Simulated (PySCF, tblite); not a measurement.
# C₈H₁₅NO: Lewis adducts, part 2 of 2

tblite 0.8.0 and PySCF 2.14.0. Atoms count from 0. Earlier steps stand in the parts before.

## Step 8: Optimising the geometry at PBE0-D3(BJ)/ma-def2-SVP

This step treats C₈H₁₆NO−, `CCCCN1CCC[C@H]1[O-]`.

Job settings and geometry (Å):

```
{"job": {"xc": "PBE0", "basis": "ma-def2-SVP", "d3": "d3bj", "grid": 1, "kind": "geom"}, "charge": -1, "multiplicity": 1}
C      3.365767     0.322837     0.773869
C      2.167164     0.325072    -0.168394
C      1.496082    -1.039760    -0.263770
C      0.206456    -0.953556    -1.086154
N     -0.739696    -0.032072    -0.536783
C     -1.521182    -0.508242     0.566310
C     -2.707026     0.469434     0.674154
C     -2.694773     1.248123    -0.639714
C     -1.745543     0.433890    -1.597215
O     -1.237091     1.015735    -2.610382
H      3.830718     1.307037     0.813047
H      4.114952    -0.396431     0.441808
H      3.059415     0.049492     1.782821
H      2.482059     0.634976    -1.166302
H      1.413602     1.036827     0.168590
H      2.173929    -1.765051    -0.726816
H      1.259251    -1.399852     0.742168
H     -0.221329    -1.977624    -1.193909
H      0.426188    -0.565634    -2.087501
H     -1.897409    -1.543585     0.392214
H     -0.926997    -0.531100     1.491435
H     -2.586330     1.131711     1.536195
H     -3.643133    -0.079775     0.806699
H     -3.687539     1.359452    -1.076806
H     -2.253208     2.236468    -0.513114
H     -2.349148    -0.541420    -1.850670
```

What it wrote:

```text
step   0  E = -443.65285330  max force = 0.017651
step   1  E = -443.65561613  max force = 0.003214
step   2  E = -443.65569354  max force = 0.001065
step   3  E = -443.65569917  max force = 0.000421
optimisation converged
```

Run time: 2.7 min. Hardware: 1 thread of Arm Neoverse V1, shared host; peak memory 1.3 GiB.

Step by step:

| step | energy from step 0 (eV) | largest force component (eV/Å) |
| --- | --- | --- |
| 0 | 0.0000 | 0.9077 |
| 1 | -0.0752 | 0.1653 |
| 2 | -0.0773 | 0.0548 |
| 3 | -0.0774 | 0.0216 |

Close pairs (by a distance rule), those that changed most:

| bond | before (Å) | after (Å) | change (Å) |
| --- | --- | --- | --- |
| C8–O9 | 1.274 | 1.296 | +0.022 |
| C7–C8 | 1.575 | 1.556 | -0.019 |
| C8–H25 | 1.175 | 1.160 | -0.015 |
| C0–H12 | 1.089 | 1.103 | +0.014 |
| C0–H11 | 1.090 | 1.104 | +0.014 |
| C0–H10 | 1.089 | 1.103 | +0.013 |
| C2–H16 | 1.094 | 1.107 | +0.013 |
| C1–H13 | 1.091 | 1.104 | +0.013 |

The final coordinates are the input of the step that follows.

| at the end point | value |
| --- | --- |
| point group (found at 0.08 Å tolerance) | C1 |
| rotational constants (GHz, main isotopes) | 2.175, 0.727, 0.652 |

## Step 9: Single point (C8H16NO−): wB97X-D3(BJ)/ma-def2-SVP

Geometry: PBE0-D3(BJ)/ma-def2-SVP.

Job settings and geometry (Å):

```
{"job": {"kind": "sp", "xc": "wB97X", "basis": "ma-def2-SVP", "d3": "d3bj", "grid": 2}, "charge": -1, "multiplicity": 1}
C      3.402982     0.379327     0.752557
C      2.179749     0.366409    -0.151819
C      1.497699    -0.991043    -0.243157
C      0.215047    -0.952517    -1.070403
N     -0.781588    -0.080063    -0.542270
C     -1.555926    -0.561736     0.558232
C     -2.711320     0.456901     0.684916
C     -2.722285     1.198227    -0.660565
C     -1.778155     0.389227    -1.596666
O     -1.265871     0.970084    -2.635694
H      3.877138     1.374090     0.789436
H      4.168746    -0.339413     0.412074
H      3.136722     0.102900     1.787133
H      2.456713     0.694449    -1.168882
H      1.429977     1.097159     0.191855
H      2.191047    -1.732239    -0.684559
H      1.275872    -1.357937     0.777647
H     -0.175352    -1.997072    -1.192123
H      0.428758    -0.567590    -2.084743
H     -1.967164    -1.585514     0.352386
H     -0.962974    -0.646421     1.488108
H     -2.534626     1.143346     1.529378
H     -3.662034    -0.061311     0.893072
H     -3.726026     1.293404    -1.104189
H     -2.287049     2.207487    -0.577904
H     -2.368311    -0.578263    -1.843250
```

What it wrote:

```text
coarse grid: 20760 points
cycle   1  E = -444.1167444808  dE =  1.593e+00  |g| = 9.241e-01  |ddm| = 6.061e+00
cycle   2  E = -443.9394712988  dE =  1.773e-01  |g| = 1.358e+00  |ddm| = 6.677e+01
cycle   3  E = -444.3143381509  dE = -3.749e-01  |g| = 1.030e-01  |ddm| = 6.313e+01
cycle   4  E = -444.3163267437  dE = -1.989e-03  |g| = 6.200e-02  |ddm| = 1.228e+00
cycle   5  E = -444.3172016157  dE = -8.749e-04  |g| = 1.091e-02  |ddm| = 5.837e-01
cycle   6  E = -444.3172370669  dE = -3.545e-05  |g| = 4.048e-03  |ddm| = 2.811e-01
cycle   7  E = -444.3172432472  dE = -6.180e-06  |g| = 8.585e-04  |ddm| = 1.119e-01
final grid: 197816 points
cycle   8  E = -444.3761496946  dE = -3.595e-05  |g| = 5.321e-03  |ddm| = 8.969e-02
cycle   9  E = -444.3761485186  dE =  1.176e-06  |g| = 6.230e-03  |ddm| = 3.406e-02
cycle  10  E = -444.3761557762  dE = -7.258e-06  |g| = 5.218e-04  |ddm| = 2.622e-02
cycle  11  E = -444.3761558465  dE = -7.025e-08  |g| = 2.561e-04  |ddm| = 5.273e-03
cycle  12  E = -444.3761558685  dE = -2.199e-08  |g| = 5.893e-05  |ddm| = 3.682e-03
cycle  13  E = -444.3761558702  dE = -1.748e-09  |g| = 2.975e-05  |ddm| = 1.316e-03
converged SCF energy = -444.3761558702
```

Wall time 32 s (1 thread of Arm Neoverse V1, shared host); peak memory 1.3 GiB.

## Step 10: Lewis adducts: wB97X-D3(BJ)/ma-def2-SVP

This step combines the energies above: geometries from PBE0-D3(BJ)/ma-def2-SVP, zero-point and thermal terms from GFN2-xTB.

Job settings and geometry (Å):

```
{"job": {"kind": "la", "atoms": [8], "partners": ["H-", "F-"], "geom": {"xc": "PBE0", "basis": "ma-def2-SVP", "d3": "d3bj", "grid": 1}, "level": {"xc": "wB97X", "basis": "ma-def2-SVP", "d3": "d3bj"}}, "charge": 0, "multiplicity": 1}
C      3.230272     0.462269     0.621102
C      1.973533     0.318761    -0.223637
C      1.426322    -1.101611    -0.247147
C      0.161960    -1.259883    -1.086583
N     -0.929248    -0.428140    -0.646894
C     -1.530871    -0.550048     0.662054
C     -2.786268     0.322571     0.556173
C     -2.415969     1.355775    -0.503768
C     -1.362112     0.660565    -1.349283
O     -0.954435     1.011537    -2.438347
H      3.609733     1.495089     0.609189
H      4.038188    -0.191138     0.254889
H      3.040355     0.191194     1.672339
H      2.172225     0.646419    -1.257891
H      1.195141     1.003614     0.154236
H      2.188315    -1.789746    -0.651266
H      1.236090    -1.445575     0.785648
H     -0.162665    -2.315380    -1.079904
H      0.357484    -0.977868    -2.132017
H     -1.759279    -1.603641     0.892226
H     -0.846023    -0.183311     1.451340
H     -3.074928     0.759287     1.521838
H     -3.629754    -0.290486     0.203253
H     -3.249596     1.696622    -1.131629
H     -1.946866     2.254965    -0.069487
```

Output (the driver's rows laid out field by field):

```text
Lewis adducts, wB97X-D3(BJ)/ma-def2-SVP // PBE0-D3(BJ)/ma-def2-SVP

row 1
  formula                 C8H16NO
  charge                  -1
  multiplicity            1
  smiles                  CCCCN1CCC[C@H]1[O-]
  kept                    yes
  pieces                  1
  point_group             C1
  partner                 H-
  start_atom              8
  bound_to                8 C 1.16
  nearest                 8 C 1.16
  parent_bonds_kept       yes
  electronic              98.78
  enthalpy                88.56
  free_energy             57.44
  partner_charge          -0.044
```

Run time: 7 min. Hardware: 1 thread of Arm Neoverse V1, shared host; peak memory 0.31 GiB.

Some single points behind these values are not shown above.

Energy given off on binding (kJ/mol, gas phase, 298 K for the thermal columns):

| partner | nearest atom | electronic | enthalpy | free energy |
| --- | --- | --- | --- | --- |
| H- | C8, 1.16 Å | 98.8 | 88.6 | 57.4 |

## Step 11: What came out

The summary covers parts 1 to 2.

| quantity | value |
| --- | --- |
| strongest single infrared mode (GFN2-xTB) | 1775 cm⁻¹, 610 km/mol |
| zero-point energy (GFN2-xTB) | 138.2 kcal/mol |
| point group | C1 |
| rotational constants (main isotopes) | 2.09, 0.80, 0.74 GHz |
| binding enthalpy (−ΔH), H- (wB97X-D3(BJ)/ma-def2-SVP) | 88.6 kJ/mol |

What this shows: All 69 modes are real, so the xTB geometry is a minimum. The strongest single mode, at 1775 cm⁻¹, moves mainly C8. GFN2-xTB is a fitted tight-binding method: band positions and strengths are rough. Its intensities can rank the bands wrongly. Over 4 steps the energy fell by 0.058 eV; of the close pairs, N4–C8 changed most, 1.350 to 1.366 Å (PBE0/ma-def2-SVP). The binding enthalpy (−ΔH) at H- is 88.6 kJ/mol at wB97X-D3(BJ)/ma-def2-SVP; zero-point and thermal terms move it by -10.2 kJ/mol from the electronic value.
